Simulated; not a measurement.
C₂H₆BClO, SMILES COB(C)Cl: vertical energies of changing the electron count, run with an electronic-structure code through its Python package.

Script `c2h6bclo.py`:
```python
# -*- coding: utf-8 -*-
"""Vertical ionisation energy and electron affinity of C2H6BClO."""

import dft as az

BASIS_SET = "def2-SVPD"
XC = "CAM-B3LYP"


def single_point(molecule, charge=0, unpaired=0):
    calc = (
        molecule.calculation()
        .basis(gaussian=BASIS_SET)
        .functional(XC)
    )
    if charge:
        calc = calc.charge(charge)
    if unpaired:
        calc = calc.spin("collinear", total=unpaired)
    report = calc.run(threads=1).report
    if report["published_state_doubts"]:
        print("  doubts:", report["published_state_doubts"])
    return report["free_energy_ev"]

GEOMETRY = """
C    -1.33820    0.63520    0.77770
O    -0.03120    1.03430    0.68100
B     0.52810    0.37640   -0.50890
C     1.32750   -1.03650   -0.35420
Cl    0.57120    1.22830   -2.14440
H    -1.82570    1.19710    1.65170
H    -1.93260    1.03130   -0.12070
H    -1.47690   -0.40040    0.90570
H     1.18210   -1.38160    0.74140
H     2.32500   -0.96740   -0.61200
H     0.73590   -1.77370   -0.99660
"""


def main():
    mol = az.Crystal.molecule()
    for line in GEOMETRY.strip().splitlines():
        symbol, *xyz = line.split()
        mol = mol.atom(symbol, [float(v) for v in xyz])

    # total-energy differences at one geometry
    parent = single_point(mol, 0, 0)
    cation = single_point(mol, 1, 1)
    print(f"E(N)   = {parent:.5f} eV")
    print(f"E(N-1) = {cation:.5f} eV  (1 unpaired)")
    print(f"vertical ionisation energy {cation - parent:.3f} eV")
    anion = single_point(mol, -1, 1)
    print(f"E(N+1) = {anion:.5f} eV  (1 unpaired)")
    print(f"vertical electron affinity {parent - anion:.3f} eV" + ("" if anion < parent else " (unbound in this basis)"))
    print(f"fundamental gap IP - EA = {cation + anion - 2 * parent:.3f} eV")


if __name__ == "__main__":
    main()
```

What does it cost to change the electron count at this fixed geometry?

At this unrelaxed geometry removing an electron costs 10.43 eV and an added one is unbound in this basis (by 0.58 eV).

What the script printed:

```console
$ python c2h6bclo.py
E(N)   = -17410.08542 eV
E(N-1) = -17399.65271 eV  (1 unpaired)
vertical ionisation energy 10.433 eV
E(N+1) = -17409.50439 eV  (1 unpaired)
vertical electron affinity -0.581 eV (unbound in this basis)
fundamental gap IP - EA = 11.014 eV
```

Reading the output:
- Total energies depend on the basis set; only differences at equal settings carry meaning.
- The geometry is a force-field or estimated start, not a minimum of this method, and the basis set is short of its limit. All parts are taken at fixed geometry, without zero-point energy. At an unrelaxed start these energies can be a whole eV from those at the minimum, and a small affinity can change sign.
- A negative electron affinity means that the anion is unbound here; its size hangs on the basis and tends to about zero as the basis grows, and so does its part in any gap built on it.
- It ran for 56 s on 1 thread of Arm Neoverse V2, with other jobs on the host, peak memory 0.64 GiB.

(A comment or docstring line of the script was reworded after the run, the code is as it ran; lines on the test bed's own set-up are left out of the output.)
